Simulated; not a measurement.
# BaCa3: the cost of one run

Program: an electronic-structure code. Level of theory: DFT PBE, scalar-relativistic, plane waves, PAW. These are calculated values, not measurements.

## 1. The structure to begin with

The structure is cubic, space group Fm-3m (No. 225). Conventional cell: a = 9.420 Å, b = 9.420 Å, c = 9.420 Å, α = 90.00°, β = 90.00°, γ = 90.00°. Around Ba (site symmetry m-3m) lie 8 Ca at 4.08 Å. Around Ca (site symmetry m-3m) lie 8 Ca at 4.08 Å. Around Ca (site symmetry -43m) lie 4 Ba at 4.08 Å and 4 Ca at 4.08 Å.

As a file:

```cif
data_structure
_symmetry_space_group_name_H-M 'P 1'
_symmetry_Int_Tables_number 1
_cell_length_a 6.6606
_cell_length_b 6.6606
_cell_length_c 6.6606
_cell_angle_alpha 60.000
_cell_angle_beta 60.000
_cell_angle_gamma 60.000
_cell_volume 208.95
loop_
_atom_site_label
_atom_site_type_symbol
_atom_site_fract_x
_atom_site_fract_y
_atom_site_fract_z
_atom_site_occupancy
Ba1 Ba 0.00000 0.00000 0.00000 1
Ca1 Ca 0.50000 0.50000 0.50000 1
Ca2 Ca 0.25000 0.25000 0.25000 1
Ca3 Ca 0.75000 0.75000 0.75000 1
```

(A quick probe on a coarse mesh, which set the mesh and smearing, is not shown.)

## 3. Relaxing cell and atoms

The input, input.yaml:

```yaml
crystal:
  lattice:
    - [0.0, 4.7097876836, 4.7097876836]
    - [4.7097876836, 0.0, 4.7097876836]
    - [4.7097876836, 4.7097876836, 0.0]
  atoms:
    - { symbol: Ba, position: [0.0, 0.0, 0.0] }
    - { symbol: Ca, position: [0.5, 0.5, 0.5] }
    - { symbol: Ca, position: [0.25, 0.25, 0.25] }
    - { symbol: Ca, position: [0.75, 0.75, 0.75] }
basis:
  ecutwfc: 420
kpoints:
  mp_grid: { grid: [8, 8, 8] }
hamiltonian:
  xc: pbe
scf:
  occupations: { method: gaussian, width: 0.1 }
output:
  forces: true
  stress: true
  eigenvalues: true
relax:
  adjacent_minimum: "off"
  f_tol: 0.01
  max_steps: 80
  cell: { stress_tol: 0.05 }
```

Run with:

```sh
$ dft run input.yaml --threads 1 --pin off --max-ram 2560MiB --backend cpu --events-out ev --progress --plain --runs-dir out
```

What time and memory should one allow on 1 thread of Arm Neoverse V2, shared host?

About 37 s, with a peak of 0.47 GiB.
